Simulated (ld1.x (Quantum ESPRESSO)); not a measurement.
# Pseudopotential generation for Tc: TM, LDA (PW92)

Aim: build the potential from the settings below, then test how well it stands in for the atom: other configurations, scattering, ghost states and the plane-wave cutoff that it needs.

The numbers are computed with ld1.x (Quantum ESPRESSO) 7.5 (LDA (PW92), scalar-relativistic, spin-unpolarised reference atom).

### Step 1. The design

Typed settings, in words:

```
element                        : technetium (Tc, Z = 43)
type                           : norm-conserving Troullier–Martins (Kleinman–Bylander form)
frozen core                    : [Ar] 3d10
valence charge                 : 15
reference configuration        : 4s2 4p6 4d5 5s2 5p0
partial waves                  : 4s (bound): rc 1.10 bohr; 4d (bound): rc 2.30 bohr; 4p (bound): rc 1.45 bohr
occupied shells without a wave : 5s
local potential                : the p channel
core correction                : not asked for
```

### Step 2. The generation run

File Tc.in:

```
 &input
   title='Tc', zed=43., rel=1, dft='PW', iswitch=3,
   config='[Kr] 4d5 5s2 5p0',
   nld=3, rlderiv=2.50, eminld=-7.0, emaxld=5.0, deld=0.02
 /
 &inputp
   pseudotype=2, tm=.true., lloc=1,
   nlcc=.false.,
   file_pseudopw='Tc.UPF', file_wfcaegen='ae.wfc', file_wfcncgen='nc.wfc', file_beta='beta', file_chi='chi'
 /
3
4S  1  0   2.00   0.00  1.10  1.10  0.0
4D  3  2   5.00   0.00  2.30  2.30  0.0
4P  2  1   6.00   0.00  1.45  1.45  0.0
 &test
   configts(1)='4s2 4p6 4d5 5s2 5p0'
 /
```

Launch:

```console
$ ld1.x < Tc.in > Tc.out
```

The output, Tc.out (without the banner and most projector matrices):

```text
     Program LD1 v.7.5
     --------------------------- All-electron run ----------------------------

     Tc
     scalar relativistic calculation

     atomic number is 43.00
     dft =PW   lsd =0 sic =0 latt =0  beta=0.20 tr2=1.0E-14
     Exchange-correlation= PW
                           (   1   4   0   0   0   0   0)
     mesh =1231 r(mesh) = 100.86670 a.u. xmin = -7.00 dx = 0.01250
     1 Ry =  13.60569312 eV, c = 137.03599908

     n l     nl                  e(Ry)          e(Ha)          e(eV)
     1 0     1S 1( 2.00)     -1531.7424      -765.8712    -20840.4171
     2 0     2S 1( 2.00)      -218.5903      -109.2951     -2974.0724
     2 1     2P 1( 6.00)      -195.7791       -97.8896     -2663.7106
     3 0     3S 1( 2.00)       -38.0327       -19.0163      -517.4609
     3 1     3P 1( 6.00)       -30.5451       -15.2726      -415.5878
     4 0     4S 1( 2.00)        -5.3942        -2.6971       -73.3912
     4 1     4P 1( 6.00)        -3.3369        -1.6684       -45.4007
     3 2     3D 1(10.00)       -18.3878        -9.1939      -250.1787
     4 2     4D 1( 5.00)        -0.5007        -0.2503        -6.8117
     5 0     5S 1( 2.00)        -0.3865        -0.1933        -5.2591
     5 1     5P 1( 0.00)        -0.1118        -0.0559        -1.5210

     final scf error:  5.8E-15 reached in  36 iterations

     Etot =   -8562.516803 Ry,   -4281.258401 Ha, -116498.975978 eV

     Ekin =    8838.961081 Ry,    4419.480541 Ha,  120260.191999 eV
     Encl =  -20644.355930 Ry,  -10322.177965 Ha, -280880.771499 eV
     Eh   =    3490.522968 Ry,    1745.261484 Ha,   47490.984336 eV
     Exc  =    -247.644922 Ry,    -123.822461 Ha,   -3369.380814 eV

     normalization and overlap integrals

     s(1S/1S) =  1.000000  <r> =   0.0343  <r2> =    0.0016  r(max) =   0.0224
     s(2S/2S) =  1.000000  <r> =   0.1498  <r2> =    0.0264  r(max) =   0.1257
     s(2P/2P) =  1.000000  <r> =   0.1304  <r2> =    0.0208  r(max) =   0.1004
     s(3S/3S) =  1.000000  <r> =   0.4162  <r2> =    0.1984  r(max) =   0.3730
     s(3P/3P) =  1.000000  <r> =   0.4169  <r2> =    0.2023  r(max) =   0.3638
     s(4S/4S) =  1.000000  <r> =   1.0564  <r2> =    1.2658  r(max) =   0.9525
     s(4P/4P) =  1.000000  <r> =   1.1717  <r2> =    1.5755  r(max) =   1.0266
     s(3D/3D) =  1.000000  <r> =   0.3993  <r2> =    0.1914  r(max) =   0.3092
     s(4D/4D) =  1.000000  <r> =   1.7268  <r2> =    3.6767  r(max) =   1.2697
     s(5S/5S) =  1.000000  <r> =   3.2710  <r2> =   12.2818  r(max) =   2.7218
     s(5P/5P) =  1.000000  <r> =   4.6297  <r2> =   25.1938  r(max) =   3.6284

     ------------------------ End of All-electron run ------------------------

     --------------------- Generating NC pseudopotential ---------------------

      Generating local pot.: lloc=1, matching radius rcloc =   1.4500

      Wfc   4S  rcut= 1.093  Using Troullier-Martins method

      Wfc   4D  rcut= 2.314  Using Troullier-Martins method

     ------------------- End of pseudopotential generation -------------------

     [... the all-electron block is printed once more ...]


     Computing logarithmic derivative in   2.50946
     Computing logarithmic derivative in   2.50946
     Computing the partial wave expansion
     R is outside the sphere for l=    0 j= 0.00
       no projector for channel:   1
     R is outside the sphere for l=    2 j= 0.00

     ---------------------- Testing the pseudopotential ----------------------

     Tc
     scalar relativistic calculation

     atomic number is 43.00   valence charge is 15.00
     dft =PW   lsd =0 sic =0 latt =0  beta=0.20 tr2=1.0E-14
     mesh =1231 r(mesh) = 100.86670 xmin = -7.00 dx = 0.01250

     n l     nl             e AE (Ry)        e PS (Ry)    De AE-PS (Ry)
     1 0     4S   1( 2.00)       -5.39415       -5.39424        0.00009
     2 1     4P   1( 6.00)       -3.33689       -3.33692        0.00002
     3 2     4D   1( 5.00)       -0.50065       -0.50065        0.00000
     2 0     5S   1( 2.00)       -0.38654       -0.39164        0.00510  !
     3 1     5P   1( 0.00)       -0.11179       -0.11419        0.00240

     eps = 2.6E-15  iter = 17

     Etot =   -8562.516803 Ry,   -4281.258401 Ha, -116498.975978 eV
     Etotps =  -160.567723 Ry,     -80.283862 Ha,   -2184.635170 eV

     Ekin =      52.658120 Ry,      26.329060 Ha,     716.450226 eV
     Encl =    -327.857007 Ry,    -163.928503 Ha,   -4460.721822 eV
     Ehrt =     131.712161 Ry,      65.856081 Ha,    1792.035246 eV
     Ecxc =     -16.820717 Ry,      -8.410359 Ha,    -228.857518 eV
     Epseu=      -0.260281 Ry,      -0.130140 Ha,      -3.541301 eV

     ---------------------- End of pseudopotential test ----------------------
```

Wall time 2.1 s (1 thread of Neoverse-V1, shared host). (Generation and the later configuration tests together.)

Partial waves on a coarse radial grid (AE all-electron, PS pseudo):

```tsv
r (bohr)	4d AE	4d PS	4s AE	4s PS
0.115	-0.1887	0.0031	0.3784	0.0652
0.230	-0.3815	0.0236	-0.3902	0.1454
0.345	-0.3122	0.0744	-0.5936	0.2574
0.460	-0.0948	0.1604	-0.1777	0.4176
0.575	0.1552	0.2772	0.3701	0.6291
0.690	0.3781	0.4118	0.7971	0.8611
0.805	0.5518	0.5468	1.0424	1.0469
0.920	0.6739	0.6650	1.1302	1.1295
1.035	0.7503	0.7539	1.1079	1.1078
1.150	0.7902	0.8079	1.0203	1.0203
1.265	0.8025	0.8284	0.9012	0.9012
1.380	0.7951	0.8217	0.7730	0.7730
1.495	0.7742	0.7960	0.6490	0.6490
1.610	0.7443	0.7591	0.5362	0.5362
1.725	0.7089	0.7172	0.4377	0.4377
1.840	0.6705	0.6742	0.3538	0.3538
1.955	0.6309	0.6320	0.2838	0.2838
2.070	0.5912	0.5914	0.2263	0.2263
2.185	0.5523	0.5523	0.1796	0.1796
2.300	0.5147	0.5147	0.1419	0.1419
2.415	0.4787	0.4787	0.1117	0.1117
2.530	0.4446	0.4446	0.0877	0.0877
2.645	0.4124	0.4124	0.0687	0.0687
2.760	0.3822	0.3822	0.0537	0.0537
2.875	0.3539	0.3539	0.0419	0.0419
2.990	0.3275	0.3275	0.0327	0.0327
```

(Continued in part 2 of 2.)
